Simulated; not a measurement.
# KZn5Ir: one candidate structure, part 3 of 3

Aim: relax KZn5Ir from this start, ZnPd5Se type (P4/mmm, No. 123), and see where it ends.

DFT PBE, scalar-relativistic, plane waves, PAW. Earlier steps stand in the parts before.

**4. Relaxing cell and atoms**

File input.yaml:

```yaml
crystal:
  lattice:
    - [4.4056336959, 0.0, 0.0]
    - [0.0, 4.4056336959, 0.0]
    - [0.0, 0.0, 7.9593009437]
  atoms:
    - { symbol: K, position: [0.5, 0.5, 0.0] }
    - { symbol: Zn, position: [0.5, 0.0, 0.6639454963] }
    - { symbol: Zn, position: [0.0, 0.5, 0.6639454963] }
    - { symbol: Zn, position: [0.5, 0.0, 0.3360545037] }
    - { symbol: Zn, position: [0.0, 0.5, 0.3360545037] }
    - { symbol: Zn, position: [0.0, 0.0, 0.0] }
    - { symbol: Ir, position: [0.0, 0.0, 0.5] }
basis:
  ecutwfc: 420
kpoints:
  mp_grid: { grid: [8, 8, 6] }
hamiltonian:
  xc: pbe
scf:
  occupations: { method: gaussian, width: 0.1 }
output:
  forces: true
  stress: true
  eigenvalues: true
relax:
  adjacent_minimum: "off"
  f_tol: 0.01
  max_steps: 80
  cell: { stress_tol: 0.05 }
```

The run is started by

```
dft run input.yaml --threads 1 --pin off --max-ram 2560MiB --backend cpu --events-out ev --progress --plain --runs-dir out
```

The log of the run:

```text
Warning: RAYON_NUM_THREADS=1 ignored (pool sized by the plan → 1); use --threads N
Engine: dft, aarch64-unknown-linux-gnu
Pseudopotentials: kind: paw
Pseudopotential: K, paw, valence charge 9, recommended cutoff 420 eV (normal), K.paw
Pseudopotential: Zn, paw, valence charge 12, recommended cutoff 420 eV (normal), Zn.paw
Pseudopotential: Ir, paw, valence charge 17, recommended cutoff 420 eV (normal), Ir.paw
Functional definition: PBE
  parameter kappa = 0.804
  parameter beta = 0.06672455060314922
  exchange = pbe_x(kappa = kappa, mu = beta*pi^2/3)
  correlation = pbe_c(beta = beta)
Crystal: 7 atoms, lattice volume = 154.487 Å³
Basis set: ecut = 420 eV, 3051 PW (Γ), exchange–correlation on 60×60×108 points (8 copies of the dense FFT grid, shifted against one another)
Bands: 52, of which v1, the nominal top of the filled ones, is band 43 counted from 1 (42 counted from 0)
Symmetry: 16 space group operations
Space group: P4/mmm (ITA 123), of the structure as read, at distance tolerance 5.4e-5 Å
k-points: 60 of 384
Non-local potential: K, projectors of the file, l = 0: 3, l = 1: 2, l = 2: 2
Non-local potential: Zn, projectors of the file, l = 0: 2, l = 1: 2, l = 2: 3, l = 3: 1
Non-local potential: Ir, projectors of the file, l = 0: 3, l = 1: 2, l = 2: 2, l = 3: 1
PAW form: soft (Blöchl's): semilocal exchange-correlation on the pseudo side does not see the compensation charge
PAW one-centre angular grid: K, 110 points (default); XC on 64 Gauss nodes
PAW one-centre angular grid: Zn, 590 points (default); XC on 64 Gauss nodes
PAW one-centre angular grid: Ir, 590 points (default); XC on 64 Gauss nodes
Initial density: superposition of atomic densities (neutral atoms: chi_scale 0, normalization atom), corrected by the library's trained network
Initial wavefunctions: pseudopotential atomic-orbital guess
Functional: x = pbe(κ = 0.804, μ = 0.2195149727645171), c = pbe(β = 0.06672455060314922)
SCF iter   1: F=—  HF=-30067.019975 eV  |F-HF|=—  |Δ(HF+E_count)|=         —  Δρ=3.44e-3  dr2=4.81e-2  ethr=1.77e-3  ⟨swp⟩=9.4  Hψ=12852  notcnv=0
preconditioner: auto → Kerker (q_TF=auto, 2.475 Å⁻¹)  [metal: Δε(μ)=0.013 eV  Ē_g=9.253 eV  σ=0.100 eV  W_gap=0.07  n_scr=38 (ndim 8)  ℏωp=26.0 eV  f_vac=0.006  D(μ)=2.18/eV (n_scr^D=8)]
SCF iter   2: F=—  HF=-30067.016645 eV  |F-HF|=—  |Δ(HF+E_count)|=   3.33e-3  Δρ=2.17e-3  dr2=2.22e-2  ethr=5.59e-5  ⟨swp⟩=1.0  Hψ=3600  notcnv=0  defer=1
SCF iter   3: F=—  HF=-30067.013826 eV  |F-HF|=—  |Δ(HF+E_count)|=   2.82e-3  Δρ=1.20e-3  dr2=3.18e-3  ethr=2.59e-5  ⟨swp⟩=2.0  Hψ=4388  notcnv=0  defer=3
SCF iter   4: F=—  HF=-30067.012860 eV  |F-HF|=—  |Δ(HF+E_count)|=   9.66e-4  Δρ=4.60e-4  dr2=8.97e-4  ethr=3.70e-6  ⟨swp⟩=2.0  Hψ=4264  notcnv=0  defer=3
SCF iter   5: F=—  HF=-30067.012697 eV  |F-HF|=—  |Δ(HF+E_count)|=   1.63e-4  Δρ=2.01e-4  dr2=1.69e-4  ethr=1.04e-6  ⟨swp⟩=2.0  Hψ=4179  notcnv=0  defer=3
SCF iter   6: F=—  HF=-30067.012677 eV  |F-HF|=—  |Δ(HF+E_count)|=   1.96e-5  Δρ=6.27e-5  dr2=1.91e-5  ethr=1.96e-7  ⟨swp⟩=2.0  Hψ=3224  notcnv=0  defer=3
SCF iter   7: F=—  HF=-30067.012637 eV  |F-HF|=—  |Δ(HF+E_count)|=   3.96e-5  Δρ=4.32e-5  dr2=3.06e-6  ethr=2.23e-8  ⟨swp⟩=2.0  Hψ=5031  notcnv=0  defer=3
SCF iter   8: F=—  HF=-30067.012637 eV  |F-HF|=—  |Δ(HF+E_count)|=   8.02e-7  Δρ=2.75e-5  dr2=1.27e-6  ethr=3.55e-9  ⟨swp⟩=2.0  Hψ=4998  notcnv=0  defer=3
SCF iter   9: F=—  HF=-30067.012636 eV  |F-HF|=—  |Δ(HF+E_count)|=   2.63e-7  Δρ=8.57e-6  dr2=2.28e-7  ethr=1.47e-9  ⟨swp⟩=2.0  Hψ=4898  notcnv=0  defer=3
SCF iter  10: F=-30067.012636 eV  HF=-30067.012636 eV  |F-HF|=2.74e-9  |Δ(HF+E_count)|=   3.78e-8  Δρ=2.41e-6  dr2=1.77e-8  ethr=1.16e-10  ⟨swp⟩=8.8  Hψ=12974  notcnv=0
SCF 1 converged in 10 iterations: F = -30067.012636 eV  dr2 = 1.77e-8
relax step   1: F+E_penalty+E_count = -30067.01263646 eV  Δ(F+E_penalty+E_count) = +0.000e0 eV  max|allowed force component| = 1.708e-2 eV/Å  Δτ_max = 0.0000 Å  P = -0.041 GPa  Ω = 154.487 Å³  (10 SCF iters, dr2 threshold 1.00e-7 eV, accepted)
Crystal: 7 atoms, lattice volume = 154.486 Å³
Initial density: handed on by an earlier stage of this run
Initial wavefunctions: those handed on with the density
iter 1 solved again at ethr=2.38e-7 eV; its pass at ethr=3.10e-3 eV (dr2=2.05e-4 eV) is discarded
SCF iter   1: F=—  HF=-30067.015352 eV  |F-HF|=—  |Δ(HF+E_count)|=         —  Δρ=2.54e-4  dr2=6.66e-5  ethr=2.38e-7  ⟨swp⟩=3.0  Hψ=16254  notcnv=0
preconditioner: auto → Kerker (q_TF=auto, 2.475 Å⁻¹)  [metal: Δε(μ)=0.004 eV  Ē_g=9.260 eV  σ=0.100 eV  W_gap=0.02  n_scr=38 (ndim 8)  ℏωp=26.0 eV  f_vac=0.006  D(μ)=2.37/eV (n_scr^D=16)]
SCF iter   2: F=—  HF=-30067.015305 eV  |F-HF|=—  |Δ(HF+E_count)|=   4.71e-5  Δρ=1.49e-4  dr2=2.62e-5  ethr=7.75e-8  ⟨swp⟩=1.0  Hψ=3120  notcnv=0
SCF iter   3: F=—  HF=-30067.015309 eV  |F-HF|=—  |Δ(HF+E_count)|=   4.26e-6  Δρ=7.00e-5  dr2=7.22e-6  ethr=3.05e-8  ⟨swp⟩=2.0  Hψ=5053  notcnv=0
SCF iter   4: F=—  HF=-30067.015306 eV  |F-HF|=—  |Δ(HF+E_count)|=   2.73e-6  Δρ=2.07e-5  dr2=8.16e-7  ethr=8.39e-9  ⟨swp⟩=2.0  Hψ=5094  notcnv=0
iter 5 did not close the SCF: its close was put off for the readings that it lacked (scf_convergence_deferred on its scf_iter line)
SCF iter   5: F=-30067.015306 eV  HF=-30067.015306 eV  |F-HF|=1.02e-8  |Δ(HF+E_count)|=   2.49e-7  Δρ=6.91e-6  dr2=1.42e-7  ethr=9.49e-10  ⟨swp⟩=2.7  Hψ=5424  notcnv=0
SCF iter   6: F=-30067.015306 eV  HF=-30067.015306 eV  |F-HF|=5.09e-8  |Δ(HF+E_count)|=   3.95e-8  Δρ=5.87e-6  dr2=5.19e-8  ethr=1.65e-10  ⟨swp⟩=2.1  Hψ=10646  notcnv=0
SCF 2 converged in 6 iterations: F = -30067.015306 eV  dr2 = 5.19e-8
relax step   2: F+E_penalty+E_count = -30067.01530639 eV  Δ(F+E_penalty+E_count) = -2.670e-3 eV  max|allowed force component| = 3.450e-3 eV/Å  Δτ_max = 0.0049 Å  P = +0.123 GPa  Ω = 154.486 Å³  energy of the carried Pulay correction = +4.934e-7 eV  (6 SCF iters, dr2 threshold 3.76e-7 eV, accepted)
Crystal: 7 atoms, lattice volume = 155.724 Å³
Basis set: ecut = 420 eV, 3059 PW (Γ), exchange–correlation on 60×60×108 points (8 copies of the dense FFT grid, shifted against one another)
iter 1 solved again at ethr=3.07e-6 eV; its pass at ethr=3.10e-3 eV (dr2=2.64e-3 eV) is discarded
SCF iter   1: F=—  HF=-30067.016791 eV  |F-HF|=—  |Δ(HF+E_count)|=         —  Δρ=7.25e-4  dr2=2.82e-3  ethr=3.07e-6  ⟨swp⟩=2.1  Hψ=15656  notcnv=0
preconditioner: auto → Kerker (q_TF=auto, 2.471 Å⁻¹)  [metal: Δε(μ)=0.012 eV  Ē_g=9.249 eV  σ=0.100 eV  W_gap=0.07  n_scr=38 (ndim 8)  ℏωp=25.9 eV  f_vac=0.006  D(μ)=2.41/eV (n_scr^D=16)]
SCF iter   2: F=—  HF=-30067.016616 eV  |F-HF|=—  |Δ(HF+E_count)|=   1.75e-4  Δρ=3.84e-4  dr2=1.20e-3  ethr=3.07e-6  ⟨swp⟩=1.0  Hψ=3120  notcnv=0
SCF iter   3: F=—  HF=-30067.016551 eV  |F-HF|=—  |Δ(HF+E_count)|=   6.55e-5  Δρ=2.83e-4  dr2=2.37e-4  ethr=1.39e-6  ⟨swp⟩=2.3  Hψ=5234  notcnv=0
SCF iter   4: F=—  HF=-30067.016424 eV  |F-HF|=—  |Δ(HF+E_count)|=   1.27e-4  Δρ=9.65e-5  dr2=6.82e-5  ethr=2.75e-7  ⟨swp⟩=2.0  Hψ=4646  notcnv=0
SCF iter   5: F=—  HF=-30067.016409 eV  |F-HF|=—  |Δ(HF+E_count)|=   1.46e-5  Δρ=3.79e-5  dr2=3.78e-6  ethr=7.93e-8  ⟨swp⟩=2.0  Hψ=3503  notcnv=0
SCF iter   6: F=—  HF=-30067.016409 eV  |F-HF|=—  |Δ(HF+E_count)|=   3.85e-7  Δρ=2.49e-5  dr2=1.06e-6  ethr=4.40e-9  ⟨swp⟩=2.0  Hψ=5038  notcnv=0
SCF iter   7: F=—  HF=-30067.016409 eV  |F-HF|=—  |Δ(HF+E_count)|=   1.64e-7  Δρ=1.92e-5  dr2=4.80e-7  ethr=1.23e-9  ⟨swp⟩=2.0  Hψ=5186  notcnv=0
SCF iter   8: F=-30067.016408 eV  HF=-30067.016408 eV  |F-HF|=8.13e-8  |Δ(HF+E_count)|=   1.54e-7  Δρ=7.12e-6  dr2=9.83e-8  ethr=2.85e-10  ⟨swp⟩=4.8  Hψ=10741  notcnv=0
SCF 3 converged in 8 iterations: F = -30067.016408 eV  dr2 = 9.83e-8
relax step   3: F+E_penalty+E_count = -30067.01640842 eV  Δ(F+E_penalty+E_count) = -1.102e-3 eV  max|allowed force component| = 5.330e-4 eV/Å  Δτ_max = 0.0107 Å  P = +0.025 GPa  Ω = 155.724 Å³  energy of the carried Pulay correction = -4.440e-4 eV  (8 SCF iters, dr2 threshold 2.45e-7 eV, accepted)
Initial wavefunctions: pseudopotential atomic-orbital guess (no wavefunctions were taken with the density)
iter 1 solved again at ethr=1.69e-7 eV; its pass at ethr=3.10e-3 eV (dr2=1.46e-4 eV) is discarded
SCF iter   1: F=—  HF=-30067.016104 eV  |F-HF|=—  |Δ(HF+E_count)|=         —  Δρ=1.98e-4  dr2=1.48e-6  ethr=1.69e-7  ⟨swp⟩=3.0  Hψ=20916  notcnv=0
preconditioner: auto → Kerker (q_TF=auto, 2.471 Å⁻¹)  [metal: Δε(μ)=0.017 eV  Ē_g=9.242 eV  σ=0.100 eV  W_gap=0.10  n_scr=38 (ndim 8)  ℏωp=25.9 eV  f_vac=0.006  D(μ)=2.37/eV (n_scr^D=16)]
SCF iter   2: F=—  HF=-30067.016655 eV  |F-HF|=—  |Δ(HF+E_count)|=   5.51e-4  Δρ=1.01e-4  dr2=5.84e-7  ethr=1.72e-9  ⟨swp⟩=2.0  Hψ=5433  notcnv=0
SCF iter   3: F=—  HF=-30067.016853 eV  |F-HF|=—  |Δ(HF+E_count)|=   1.97e-4  Δρ=1.96e-5  dr2=6.25e-8  ethr=6.79e-10  ⟨swp⟩=2.0  Hψ=5320  notcnv=0
SCF iter   4: F=—  HF=-30067.016859 eV  |F-HF|=—  |Δ(HF+E_count)|=   6.76e-6  Δρ=2.53e-6  dr2=1.49e-8  ethr=7.26e-11  ⟨swp⟩=2.0  Hψ=5324  notcnv=0
SCF iter   5: F=—  HF=-30067.016859 eV  |F-HF|=—  |Δ(HF+E_count)|=   5.03e-8  Δρ=1.12e-6  dr2=5.43e-9  ethr=1.73e-11  ⟨swp⟩=2.2  Hψ=4989  notcnv=0
SCF iter   6: F=—  HF=-30067.016859 eV  |F-HF|=—  |Δ(HF+E_count)|=  7.82e-10  Δρ=4.77e-7  dr2=6.79e-10  ethr=6.31e-12  ⟨swp⟩=2.0  Hψ=5321  notcnv=0
SCF iter   7: F=—  HF=-30067.016859 eV  |F-HF|=—  |Δ(HF+E_count)|=  5.49e-10  Δρ=5.81e-7  dr2=3.19e-10  ethr=1.00e-12  ⟨swp⟩=2.0  Hψ=5106  notcnv=0
SCF iter   8: F=-30067.016859 eV  HF=-30067.016859 eV  |F-HF|=7.57e-10  |Δ(HF+E_count)|=  8.29e-10  Δρ=2.47e-7  dr2=6.59e-11  ethr=1.00e-12  ⟨swp⟩=3.0  Hψ=12098  notcnv=0
SCF 4 converged in 8 iterations: F = -30067.016859 eV  dr2 = 6.59e-11
relax step   4: F+E_penalty+E_count = -30067.01685944 eV  Δ(F+E_penalty+E_count) = -4.510e-4 eV  max|allowed force component| = 4.809e-4 eV/Å  Δτ_max = 0.0000 Å  P = +0.024 GPa  Ω = 155.724 Å³  stress off target by 3.08e-2 GPa  SCF on the basis re-selected at this cell (its energy is not comparable with the rows above)  (8 SCF iters)
basis re-selected at this cell: Δ(F+E_penalty+E_count) = -4.510e-4 eV, ΔP = -0.000 GPa vs the last step (what re-selecting the basis moved, of the pressure what is left beyond the Pulay correction that the steps carried, after the strain that the cell walked since its last selection, with what the two solves' SCF thresholds leave and, on support functions, any second-order correction that the steps lacked; it is no measure of the basis error at this ecutwfc). This SCF's stress stands 3.08e-2 GPa from its target on what of the cell is left free (relax.cell.stress_tol is 5.00e-2 GPa) and its largest allowed force component is 4.81e-4 eV/Å (relax.f_tol is 1.00e-2 eV/Å): within both
SCF converged after 8 iterations
Free energy (F): -30067.016859 eV
Harris-Foulkes:  -30067.016859 eV  (|F-HF|=7.57e-10)
Internal energy: -30067.005035 eV  (E = F + TS)
E sigma→0 (E₀):  -30067.010947 eV
Entropy (-TS):   -0.011825 eV (-1.689 meV/atom)
Fermi energy:    8.003409 eV
--- Per-component energies (eV) ---
  E_band       = -342.551839
  E_kinetic    = 1528.464889
  E_local      = -12920.430097  (includes V_loc(G=0)·N_el)
  E_nonlocal   = 3146.542314
  E_hartree    = 5425.722307
  E_xc         = -1085.764329
  E_vxc        = -719.462653  (∫ρ·V_xc dr)
  E_paw        = -19134.827978  (= ΣΔE_a)
  E_vpaw       = -2229.108712  (= ΣTr[D̂ρ^β])
  E_aug_tail   = -0.001779  (compensation charges beyond the density's cutoff)
  E_ewald      = -7026.710361
  E_smearing   = -0.011825  (= −TS)
  E_closure    = -0.000000  (closes the sum)
  Σ components = -30067.016859   (vs F -30067.016859, Δ=0.00e0)
--- Forces (eV/Å), atoms counted from 1 ---
  atom   1  K      0.00000000     0.00000000     0.00000000
  atom   2  Zn     0.00000000     0.00000000     0.00048092
  atom   3  Zn     0.00000000     0.00000000     0.00048092
  atom   4  Zn     0.00000000     0.00000000    -0.00048092
  atom   5  Zn     0.00000000     0.00000000    -0.00048092
  atom   6  Zn    -0.00000000    -0.00000000     0.00000000
  atom   7  Ir    -0.00000000    -0.00000000     0.00000000
  max |Σ_I F_I| component: 2.78e-17 eV/Å
--- Stress (GPa, compression-positive) ---
        0.020892       0.000000       0.000000
        0.000000       0.020892       0.000000
        0.000000       0.000000       0.030840
  P = ⅓ Tr σ = 0.0242 GPa (0.242 kbar)
--- Band table (eV; the first three rows and the last of 60) ---
  k-point 0: bands = ["-83.5203", "-40.4445", "-40.4402", "-40.4402", "-22.7817", "-6.3709", "-6.3116", "-6.3116", "-0.2390", "0.5694", "0.5960", "0.6520", "0.7892", "0.7892", "0.8518", "0.8538", "0.8841", "0.9477", "0.9996", "0.9996", "1.0054", "1.0054", "1.0722", "1.0871", "1.1461", "1.1800", "1.1950", "1.1950", "1.2245", "1.2245", "1.2345", "1.3679", "1.3766", "1.3981", "3.3911", "3.4402", "3.9200", "5.3571", "5.3571", "6.3173", "6.4434", "8.3601", "8.3601", "9.4872", "9.6007", "9.8905", "10.8822", "11.7787", "11.7787", "12.1803", "12.1803", "12.5004"]
  k-point 1: bands = ["-83.5203", "-40.4445", "-40.4402", "-40.4402", "-22.7817", "-6.3711", "-6.3116", "-6.3116", "-0.2163", "0.5714", "0.5996", "0.6524", "0.7847", "0.7847", "0.8510", "0.8591", "0.8781", "0.9454", "0.9964", "0.9964", "1.0176", "1.0176", "1.0658", "1.0874", "1.1452", "1.1825", "1.1950", "1.1950", "1.2202", "1.2202", "1.2351", "1.3709", "1.3766", "1.3981", "2.8316", "3.9201", "4.1082", "5.3546", "5.3546", "6.2734", "6.4434", "8.3727", "8.3727", "9.0583", "9.3833", "10.1629", "11.2890", "11.5049", "11.5049", "12.5701", "12.5830", "12.5830"]
  k-point 2: bands = ["-83.5203", "-40.4445", "-40.4402", "-40.4402", "-22.7817", "-6.3716", "-6.3116", "-6.3116", "-0.1681", "0.5754", "0.6071", "0.6532", "0.7765", "0.7765", "0.8495", "0.8648", "0.8716", "0.9408", "0.9942", "0.9942", "1.0385", "1.0385", "1.0526", "1.0881", "1.1437", "1.1873", "1.1933", "1.1933", "1.2120", "1.2120", "1.2362", "1.3766", "1.3766", "1.3980", "2.4290", "3.9204", "4.8168", "5.3495", "5.3495", "6.1075", "6.4434", "8.3986", "8.3986", "8.4545", "9.1764", "10.4815", "11.2430", "11.2430", "11.8797", "12.7885", "12.9530", "13.2304"]
  k-point 59: bands = ["-83.5203", "-40.4439", "-40.4414", "-40.4414", "-22.7731", "-6.4032", "-6.4032", "-6.3426", "0.4403", "0.6505", "0.6877", "0.6877", "0.7251", "0.7251", "0.7263", "0.8700", "0.8700", "1.0228", "1.0246", "1.0432", "1.0554", "1.0554", "1.0905", "1.0905", "1.1215", "1.1328", "1.1763", "1.1763", "1.2196", "1.2330", "1.2721", "1.3494", "1.3494", "4.0958", "4.1292", "4.1292", "4.6296", "4.6296", "4.6886", "4.8152", "6.2359", "6.5646", "7.8854", "7.8854", "7.9965", "8.8501", "8.8845", "9.3616", "9.3616", "11.3328", "11.7408", "11.7408"]
--- Relaxed structure (3 steps of the walk, 3 accepted, 1 SCFs on fresh bases) ---
  F+E_penalty+E_count = -30067.01685944 eV   max|allowed force component| = 4.809e-4 eV/Å   (the final SCF, on the basis selected at the relaxed cell)
  cell:  # Å, volume = 155.7235 Å³
    - [4.390918632243645, -1.5813146898785794e-34, 0.0]
    - [-1.5813146898785794e-34, 4.390918632243645, 0.0]
    - [0.0, 0.0, 8.07687536797713]
  atoms:
    - { symbol: K, position: [0.5, 0.5, -3.1135603638836206e-20] }
    - { symbol: Zn, position: [0.5, -2.439462212168369e-37, 0.6619847380967528] }
    - { symbol: Zn, position: [-1.7564127927612346e-36, 0.5, 0.6619847380967528] }
    - { symbol: Zn, position: [0.5, -7.318386636505e-38, 0.33801526190324704] }
    - { symbol: Zn, position: [-1.7564127927612346e-36, 0.5, 0.33801526190324704] }
    - { symbol: Zn, position: [-7.3183866365051415e-37, -7.318386636505143e-38, -3.1135603638836206e-20] }
    - { symbol: Ir, position: [-7.3183866365051415e-37, -4.147085760686247e-37, 0.49999999999999994] }
```

Wall time 4.2 min (1 thread of Arm Neoverse N1, shared host); peak memory 0.64 GiB.

Relaxation path:

```
step  E - E(step 1) (eV/cell)  largest force component (eV/Å)  pressure (GPa)  volume (Å³)
   1                   0.0000                          0.0171           -0.04       154.49
   2                  -0.0027                          0.0034            0.12       154.49
   3                  -0.0038                          0.0005            0.02       155.72
   4                  -0.0042                          0.0005            0.02       155.72
```

Step 1 is the start. Step 4 repeats the geometry before it on a plane-wave basis chosen anew for that cell, so its energy need not be comparable with the rows above.

|  | before | after | change |
| --- | --- | --- | --- |
| a (Å) | 4.406 | 4.391 | -0.3 % |
| b (Å) | 4.406 | 4.391 | -0.3 % |
| c (Å) | 7.959 | 8.077 | +1.5 % |
| volume (Å³/atom) | 22.07 | 22.25 | +0.8 % |
| shortest distance (Å) | 2.560 | 2.556 | -0.2 % |
| space group (0.01 Å) | P4/mmm | P4/mmm | same |

Forces and stress were held to the start's 16 operations: a distortion of lower symmetry was not tested.

**5. Results**

The summary covers parts 1 to 3. Changes of volume or cell count from the first structure of part 1.

Formation energies count from the elements, computed with the same settings in runs not shown here.

```
                          quantity                                                                      value
                              cell  a = 4.391 Å, b = 4.391 Å, c = 8.077 Å, α = 90.00°, β = 90.00°, γ = 90.00°
                       space group                                                           P4/mmm (No. 123)
                            volume                                                              22.25 Å³/atom
                   gap on the mesh                                                               none (metal)
formation energy from the elements                                                             +0.177 eV/atom
```

What this shows: The space group stayed P4/mmm, and from the first guess the volume went from 16.85 to 22.25 Å³/atom. The formation energy of +0.18 eV/atom is positive, so the elements lie lower than this structure; another structure of the compound can lie lower. Spin-orbit coupling is left out for Ir.
